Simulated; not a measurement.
**Cu3Te: single points about a listed cell**

Computed with an electronic-structure code (DFT PBEsol, scalar-relativistic, plane waves, PAW, unless a step's input says otherwise).

## 1. The starting structure

The structure is cubic, space group Pm-3m (No. 221). Conventional cell: a = 3.947 Å, b = 3.947 Å, c = 3.947 Å, α = 90.00°, β = 90.00°, γ = 90.00°. Cu (site symmetry 4/mmm) has 8 Cu at 2.79 Å and 4 Te at 2.79 Å as nearest neighbours. Around Te (site symmetry m-3m) lie 12 Cu at 2.79 Å.

As a file:

```
CELL_PARAMETERS angstrom
3.94666 0.00000 0.00000
0.00000 3.94666 0.00000
0.00000 0.00000 3.94666
ATOMIC_POSITIONS crystal
Cu 0.00000 0.50000 0.50000
Cu 0.50000 0.00000 0.50000
Cu 0.50000 0.50000 0.00000
Te 0.00000 0.00000 0.00000
```

The structure comes from the Materials Project (structure only).

## 2. A distortion that keeps the symmetry

What differs from the listed cell: strain xx, yy, zz, yz, xz, xy = -0.9, -0.9, -0.9, +0.0, +0.0, +0.0 %.

File input.yaml:

```yaml
crystal:
  lattice:
    - [3.9095239106, 0.0, 0.0]
    - [0.0, 3.9095239106, 0.0]
    - [0.0, 0.0, 3.9095239106]
  atoms:
    - { symbol: Cu, position: [0.0, 0.5, 0.5] }
    - { symbol: Cu, position: [0.5, 0.0, 0.5] }
    - { symbol: Cu, position: [0.5, 0.5, 0.0] }
    - { symbol: Te, position: [0.0, 0.0, 0.0] }
basis:
  ecutwfc: 420
kpoints:
  mp_grid: { grid: [10, 10, 10] }
hamiltonian:
  xc: pbesol
scf:
  occupations: { method: gaussian, width: 0.1 }
output:
  forces: true
  stress: true
  eigenvalues: true
  populations: true
```

**Question.** How long does this run take on 1 thread of an Arm CPU, shared host, and how much memory does it need?

About 11 s, with a peak of 0.39 GiB.
